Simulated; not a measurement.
C2H7FSi2, SMILES F/C([SiH3])=C/[SiH3], energies of removing a hydrogen

Program: the DFT code, driven from Python.

`c2h7fsi2.xyz`
```text
12

F     1.63410    1.96530   -0.44360
C     0.81600    0.90750   -0.20350
Si    1.62550   -0.71320    0.20840
C    -0.51250    1.09340   -0.27710
Si   -1.79510   -0.21870    0.01490
H     1.23980   -1.72090   -0.79060
H     1.18990   -1.15290    1.54220
H     3.08660   -0.54890    0.19960
H    -0.88530    2.08180   -0.52580
H    -1.60680   -1.31100   -0.95130
H    -1.65660   -0.74300    1.38170
H    -3.13570    0.36080   -0.15480
```

The cells in order, each with its output:

```python
from dataclasses import dataclass

import dft as az
```

```python
@dataclass(frozen=True)
class Settings:
    basis: str = 'def2-TZVP'
    functional: str = 'HF'


opts = Settings()
```

```python
def single_point(molecule, charge=0, unpaired=0):
    calc = (
        molecule.calculation()
        .basis(gaussian=opts.basis)
        .functional(opts.functional)
        .scf(lower_state_search='off')
    )
    if charge:
        calc = calc.charge(charge)
    if unpaired:
        calc = calc.spin('collinear', total=unpaired)
    return calc.run(threads=1, pin='off').report['free_energy_ev']
```

```python
def without(molecule, index):
    rest = az.Crystal.molecule()
    for i, site in enumerate(molecule.cartesian_sites):
        if i != index:
            rest = rest.atom(site.symbol, site.position_ang)
    return rest
```

```python
molecule = az.Crystal.molecule_from_extxyz('c2h7fsi2.xyz')
```

```python
whole = single_point(molecule, 0)
hydrogen = single_point(az.Crystal.molecule().atom('H', (0, 0, 0)), 0, 1)
print(f'E(molecule) = {whole:.5f} eV, E(H) = {hydrogen:.5f} eV')
for index in [11, 8]:
    radical = single_point(without(molecule, index), 0, 1)
    print(f'H{index}: homolysis {96.485332 * (radical + hydrogen - whole):.1f} kJ/mol')
```

    E(molecule) = -20603.56303 eV, E(H) = -13.60052 eV
    H11: homolysis 323.2 kJ/mol
    H8: homolysis 360.5 kJ/mol

Notes:
- The settings weren't tested for convergence.
- The geometry is a force-field or estimated start, not a minimum of this method, and the basis set is short of its limit. All parts are taken at fixed geometry, without zero-point energy.
- The expectation value of S² is noticeably off S(S+1) in at least one run, so that state is spin-contaminated.
- Hartree-Fock leaves correlation out, so bond, atomisation and ionisation energies come out well too low.
- Timing: 25 s on 1 thread of Arm Neoverse V2, with other jobs on the host, peak memory 0.65 GiB.

(Lines on the test bed's own set-up are left out of the output.)
